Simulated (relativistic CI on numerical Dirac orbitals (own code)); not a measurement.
# Lv³⁺: one ion under different settings

Aim: see what numerical and physical settings do to the SCF, the total energy and the lowest levels of Lv³⁺.

Program: relativistic CI on numerical Dirac orbitals (own code) version 3. Level of theory: Dirac-Coulomb-Breit CI, KLI orbitals optimised for each configuration, model QED (radiative potential, 1s self-energy scaled to tabulated hydrogen-like ionisation energies), numerical settings as typed. These are calculated values, not measurements, unless marked.

### Step 1. Starting point

| Quantity | Value |
| --- | --- |
| ion | Lv³⁺ (Lv IV) |
| nuclear charge | 116 |
| electrons | 113 |
| isotope | A = 293 |

### Step 2. The usual input

The run's settings:

```ini
atom Lv  Z=116  charge=3  electrons=113
nucleus A=293  rms_radius_fm=6.1226
hamiltonian dirac-coulomb  breit=on  qed=on  c_scale=1
orbitals kli  potential=per-configuration
slater_scale 1
correlation none
mixing on
grid step=0.0125 r_max=80.9
scf mixing=0.4 start=green max_iterations=150 tolerance=2e-08 node_fill=0.05
configurations
  [Rn] 5f14 6d10 7s2 7p
  [Rn] 5f14 6d10 7s2 7d
  [Rn] 5f14 6d10 7s 7p2
end
```

Run with:

```
python run_levels.py task.json out
```

task.json lists these runs, among others, and the program works through them in turn.

Results of the run (chosen fields of its result record, rounded):

```text
status: converged
levels [i, E_cm, J2, conf, term, w_term, w_jj]:
  - [0, 0, 1, "7s2 7p", "2P*", 1, 1]
  - [1, 78487.246, 3, "7s2 7p", "2P*", 1, 1]
  - [2, 92434.099, 1, "7s 7p2", "4P", 0.6605, 0.9447]
  - [3, 150745.9, 3, "7s 7p2", "4P", 0.8636, 0.9573]
  - [4, 159679.39, 5, "7s2 7d", "2D", 0.3701, 0.6243]
  - [5, 165139.14, 3, "7s2 7d", "2D", 0.8155, 0.8155]
  - [6, 177620.97, 5, "7s2 7d", "2D", 0.6187, 0.6187]
  - [7, 180474.4, 3, "7s 7p2", "2D", 0.5816, 0.8438]
  - [8, 181718.37, 1, "7s 7p2", "2P", 0.7252, 0.9292]
  - [9, 241257.62, 5, "7s 7p2", "2D", 0.501, 0.9583]
  - [10, 262331.68, 1, "7s 7p2", "2S", 0.6939, 0.9764]
  - [11, 262553.34, 3, "7s 7p2", "2P", 0.7113, 0.9645]
total_energy [Ha]: -52048.050403
n_levels_all: 12
overlap: 3.52986e-11
scf_iterations: [13, 13, 13]
orbital_energies [Ha]: {"1s": -7745.72, "2s": -1602.77, "2p1/2": -1568.39, "2p3/2": -1080.25, "3s": -434.157, "3p1/2": -415.945, "3p3/2": -297.238, "3d3/2": -267.452, "3d5/2": -248.168, "4s": -127.404, "4p1/2": -118.162, "4p3/2": -83.8932, "4d3/2": -69.3036, "4d5/2": -63.9952, "4f5/2": -44.9448, "4f7/2": -43.3663, "5s": -35.1576, "5p1/2": -30.9051, "5p3/2": -20.9157, "5d3/2": -14.6614, "5d5/2": -13.2877, "5f5/2": -5.82742, "5f7/2": -5.51846, "6s": -8.03541, "6p1/2": -6.41344, "6p3/2": -4.12808, "6d3/2": -2.19776, "6d5/2": -1.99063, "7s": -1.85553, "7p1/2": -1.43221, "7p3/2": -1.1003}
configurations [conf, odd, states, E_av_Ha, breit_Ha, qed_Ha]:
  - ["7s2 7p", 1, 6, -52204.4701, 92.09, 64.57]
  - ["7s2 7d", 0, 10, -52203.93213, 92.09, 64.57]
  - ["7s 7p2", 0, 30, -52203.81157, 92.09, 64.57]
scf_steps of the first configuration [iteration, E_Ha, residual, outer_eigenvalue_Ha]:
  - [1, -52113.24331, 3.86, -1.903]
  - [2, -52193.12228, 1.79, -1.283]
  - [3, -52203.19093, 0.582, -1.117]
  - [4, -52204.42711, 0.146, -1.122]
  - [5, -52204.46445, 0.0377, -1.106]
  - [6, -52204.46659, 0.0124, -1.098]
  - [7, -52204.47187, 0.00867, -1.102]
  - [8, -52204.47023, 0.000795, -1.101]
  - [9, -52204.47011, 5.17e-05, -1.1]
  - [10, -52204.4701, 7.1e-06, -1.1]
  - [11, -52204.4701, 6.27e-07, -1.1]
  - [12, -52204.4701, 5.99e-08, -1.1]
  - [13, -52204.4701, 8.72e-10, -1.1]
```

Run time: 0.63 s. Hardware: 1 thread, shared host.

### Step 3. Iteration limit 30, QED terms off

The run's settings:

```ini
atom Lv  Z=116  charge=3  electrons=113
nucleus A=293  rms_radius_fm=6.1226
hamiltonian dirac-coulomb  breit=on  qed=off  c_scale=1
orbitals kli  potential=per-configuration
slater_scale 1
correlation none
mixing on
grid step=0.0125 r_max=80.9
scf mixing=0.4 start=green max_iterations=30 tolerance=2e-08 node_fill=0.05
configurations
  [Rn] 5f14 6d10 7s2 7p
  [Rn] 5f14 6d10 7s2 7d
  [Rn] 5f14 6d10 7s 7p2
end
```

From the record:

```text
status: converged
levels [i, E_cm, J2, conf, term, w_term]:
  - [0, 0, 1, "7s2 7p", "2P*", 1]
  - [1, 78560.129, 3, "7s2 7p", "2P*", 1]
  - [2, 93078.488, 1, "7s 7p2", "4P", 0.6603]
  - [3, 151439.34, 3, "7s 7p2", "4P", 0.8603]
  - [4, 160171.89, 5, "7s2 7d", "2D", 0.3854]
  - [5, 165378.48, 3, "7s2 7d", "2D", 0.8216]
  - [6, 177978.04, 5, "7s2 7d", "2D", 0.6036]
  - [7, 181108.87, 3, "7s 7p2", "2D", 0.5878]
  - "... 4 more rows left out ..."
total_energy [Ha]: -52112.620962
n_levels_all: 12
overlap: 3.52986e-11
scf_iterations: [13, 13, 13]
orbital_energies [Ha]: {"1s": -7745.72, "2s": -1602.77, "2p1/2": -1568.39, "2p3/2": -1080.25, "3s": -434.157, "3p1/2": -415.945, "3p3/2": -297.238, "3d3/2": -267.452, "3d5/2": -248.168, "4s": -127.404, "4p1/2": -118.162, "4p3/2": -83.8932, "4d3/2": -69.3036, "4d5/2": -63.9952, "4f5/2": -44.9448, "4f7/2": -43.3663, "5s": -35.1576, "5p1/2": -30.9051, "5p3/2": -20.9157, "5d3/2": -14.6614, "5d5/2": -13.2877, "5f5/2": -5.82742, "5f7/2": -5.51846, "6s": -8.03541, "6p1/2": -6.41344, "6p3/2": -4.12808, "6d3/2": -2.19776, "6d5/2": -1.99063, "7s": -1.85553, "7p1/2": -1.43221, "7p3/2": -1.1003}
configurations [conf, odd, states, E_av_Ha, breit_Ha, qed_Ha]:
  - ["7s2 7p", 1, 6, -52204.4701, 92.09, 0]
  - ["7s2 7d", 0, 10, -52203.93213, 92.09, 0]
  - ["7s 7p2", 0, 30, -52203.81157, 92.09, 0]
scf_steps of the first configuration [iteration, E_Ha, residual, outer_eigenvalue_Ha]:
  - [1, -52113.24331, 3.86, -1.903]
  - [2, -52193.12228, 1.79, -1.283]
  - [3, -52203.19093, 0.582, -1.117]
  - [4, -52204.42711, 0.146, -1.122]
  - [5, -52204.46445, 0.0377, -1.106]
  - [6, -52204.46659, 0.0124, -1.098]
  - [7, -52204.47187, 0.00867, -1.102]
  - [8, -52204.47023, 0.000795, -1.101]
  - [9, -52204.47011, 5.17e-05, -1.1]
  - [10, -52204.4701, 7.1e-06, -1.1]
  - [11, -52204.4701, 6.27e-07, -1.1]
  - [12, -52204.4701, 5.99e-08, -1.1]
  - [13, -52204.4701, 8.72e-10, -1.1]
```

It took 0.44 s on 1 thread, shared host.

### Step 4. QED terms off

Changes to the settings of step 3:

```diff
@@ -8,3 +8,3 @@
 grid step=0.0125 r_max=80.9
-scf mixing=0.4 start=green max_iterations=30 tolerance=2e-08 node_fill=0.05
+scf mixing=0.4 start=green max_iterations=150 tolerance=2e-08 node_fill=0.05
 configurations
```

From the record:

```text
status: converged
levels [i, E_cm, J2, conf, term, w_term]:
  - [0, 0, 1, "7s2 7p", "2P*", 1]
  - [1, 78560.129, 3, "7s2 7p", "2P*", 1]
  - [2, 93078.488, 1, "7s 7p2", "4P", 0.6603]
  - [3, 151439.34, 3, "7s 7p2", "4P", 0.8603]
  - [4, 160171.89, 5, "7s2 7d", "2D", 0.3854]
  - [5, 165378.48, 3, "7s2 7d", "2D", 0.8216]
  - [6, 177978.04, 5, "7s2 7d", "2D", 0.6036]
  - [7, 181108.87, 3, "7s 7p2", "2D", 0.5878]
  - "... 4 more rows left out ..."
total_energy [Ha]: -52112.620962
n_levels_all: 12
overlap: 3.52986e-11
scf_iterations: [13, 13, 13]
orbital_energies [Ha]: {"1s": -7745.72, "2s": -1602.77, "2p1/2": -1568.39, "2p3/2": -1080.25, "3s": -434.157, "3p1/2": -415.945, "3p3/2": -297.238, "3d3/2": -267.452, "3d5/2": -248.168, "4s": -127.404, "4p1/2": -118.162, "4p3/2": -83.8932, "4d3/2": -69.3036, "4d5/2": -63.9952, "4f5/2": -44.9448, "4f7/2": -43.3663, "5s": -35.1576, "5p1/2": -30.9051, "5p3/2": -20.9157, "5d3/2": -14.6614, "5d5/2": -13.2877, "5f5/2": -5.82742, "5f7/2": -5.51846, "6s": -8.03541, "6p1/2": -6.41344, "6p3/2": -4.12808, "6d3/2": -2.19776, "6d5/2": -1.99063, "7s": -1.85553, "7p1/2": -1.43221, "7p3/2": -1.1003}
configurations [conf, odd, states, E_av_Ha, breit_Ha, qed_Ha]:
  - ["7s2 7p", 1, 6, -52204.4701, 92.09, 0]
  - ["7s2 7d", 0, 10, -52203.93213, 92.09, 0]
  - ["7s 7p2", 0, 30, -52203.81157, 92.09, 0]
scf_steps of the first configuration [iteration, E_Ha, residual, outer_eigenvalue_Ha]:
  - [1, -52113.24331, 3.86, -1.903]
  - [2, -52193.12228, 1.79, -1.283]
  - [3, -52203.19093, 0.582, -1.117]
  - [4, -52204.42711, 0.146, -1.122]
  - [5, -52204.46445, 0.0377, -1.106]
  - [6, -52204.46659, 0.0124, -1.098]
  - [7, -52204.47187, 0.00867, -1.102]
  - [8, -52204.47023, 0.000795, -1.101]
  - [9, -52204.47011, 5.17e-05, -1.1]
  - [10, -52204.4701, 7.1e-06, -1.1]
  - [11, -52204.4701, 6.27e-07, -1.1]
  - [12, -52204.4701, 5.99e-08, -1.1]
  - [13, -52204.4701, 8.72e-10, -1.1]
```

Run time: 0.42 s. Hardware: 1 thread, shared host.

### Step 5. Breit term off

Changes to the settings of step 4:

```diff
@@ -2,3 +2,3 @@
 nucleus A=293  rms_radius_fm=6.1226
-hamiltonian dirac-coulomb  breit=on  qed=off  c_scale=1
+hamiltonian dirac-coulomb  breit=off  qed=on  c_scale=1
 orbitals kli  potential=per-configuration
```

From the record:

```text
status: converged
levels [i, E_cm, J2, conf, term, w_term]:
  - [0, 0, 1, "7s2 7p", "2P*", 1]
  - [1, 79598.008, 3, "7s2 7p", "2P*", 1]
  - [2, 91853.228, 1, "7s 7p2", "4P", 0.6578]
  - [3, 151263.92, 3, "7s 7p2", "4P", 0.866]
  - [4, 160428.67, 5, "7s 7p2", "2D", 0.3711]
  - [5, 166154.6, 3, "7s2 7d", "2D", 0.8085]
  - [6, 178590.07, 5, "7s2 7d", "2D", 0.6357]
  - [7, 181075.11, 3, "7s 7p2", "2D", 0.5735]
  - "... 4 more rows left out ..."
total_energy [Ha]: -52140.141547
n_levels_all: 12
overlap: 3.52986e-11
scf_iterations: [13, 13, 13]
orbital_energies [Ha]: {"1s": -7745.72, "2s": -1602.77, "2p1/2": -1568.39, "2p3/2": -1080.25, "3s": -434.157, "3p1/2": -415.945, "3p3/2": -297.238, "3d3/2": -267.452, "3d5/2": -248.168, "4s": -127.404, "4p1/2": -118.162, "4p3/2": -83.8932, "4d3/2": -69.3036, "4d5/2": -63.9952, "4f5/2": -44.9448, "4f7/2": -43.3663, "5s": -35.1576, "5p1/2": -30.9051, "5p3/2": -20.9157, "5d3/2": -14.6614, "5d5/2": -13.2877, "5f5/2": -5.82742, "5f7/2": -5.51846, "6s": -8.03541, "6p1/2": -6.41344, "6p3/2": -4.12808, "6d3/2": -2.19776, "6d5/2": -1.99063, "7s": -1.85553, "7p1/2": -1.43221, "7p3/2": -1.1003}
configurations [conf, odd, states, E_av_Ha, breit_Ha, qed_Ha]:
  - ["7s2 7p", 1, 6, -52204.4701, 0, 64.57]
  - ["7s2 7d", 0, 10, -52203.93213, 0, 64.57]
  - ["7s 7p2", 0, 30, -52203.81157, 0, 64.57]
scf_steps of the first configuration [iteration, E_Ha, residual, outer_eigenvalue_Ha]:
  - [1, -52113.24331, 3.86, -1.903]
  - [2, -52193.12228, 1.79, -1.283]
  - [3, -52203.19093, 0.582, -1.117]
  - [4, -52204.42711, 0.146, -1.122]
  - [5, -52204.46445, 0.0377, -1.106]
  - [6, -52204.46659, 0.0124, -1.098]
  - [7, -52204.47187, 0.00867, -1.102]
  - [8, -52204.47023, 0.000795, -1.101]
  - [9, -52204.47011, 5.17e-05, -1.1]
  - [10, -52204.4701, 7.1e-06, -1.1]
  - [11, -52204.4701, 6.27e-07, -1.1]
  - [12, -52204.4701, 5.99e-08, -1.1]
  - [13, -52204.4701, 8.72e-10, -1.1]
```

Run time: 0.41 s. Hardware: 1 thread, shared host.

(Continued in part 2 of 2.)
